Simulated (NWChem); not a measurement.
A series in which one site is exchanged, each optimised at PBE0/def2-SVP with NWChem, gas phase unless a solvent is named. This build's default masses of Se (78.918 u) and Br (79.917 u) are each other's, which moves their modes by up to 0.6 %. For some, no frequency run checked for a minimum. def2 effective core potentials on I; no spin-orbit coupling.

A: F/C=C\Br (C$_{2}$H$_{2}$BrF; site = Br)
B: F/C=C\Cl (C$_{2}$H$_{2}$ClF; site = Cl)
C: C(=C/I)/F (C$_{2}$H$_{2}$FI; site = I)
D: F/C=C\F (C₂H₂F₂; site = F)

Values for A:

```
Quantity                                             Result
---------------------------------------------------  ------
dipole (D), PBE0/def2-SVP                              1.97
vertical ionisation energy, ΔSCF, PBE/def2-SVP (eV)    9.32
static polarisability, PBE/def2-SVPD (bohr³)           49.5
```

Question: How do these values change for the other members?

Answer: 
```json
[
 {"change from A": "dipole (D), PBE0/def2-SVP", "B": "+0.09", "C": "-0.23", "D": "+0.24"},
 {"change from A": "vertical ionisation energy, ΔSCF, PBE/def2-SVP (eV)", "B": "+0.21", "C": "-0.38", "D": "+0.61"},
 {"change from A": "static polarisability, PBE/def2-SVPD (bohr³)", "B": "-7.5", "C": "+13.2", "D": "-20.8"}
]
```
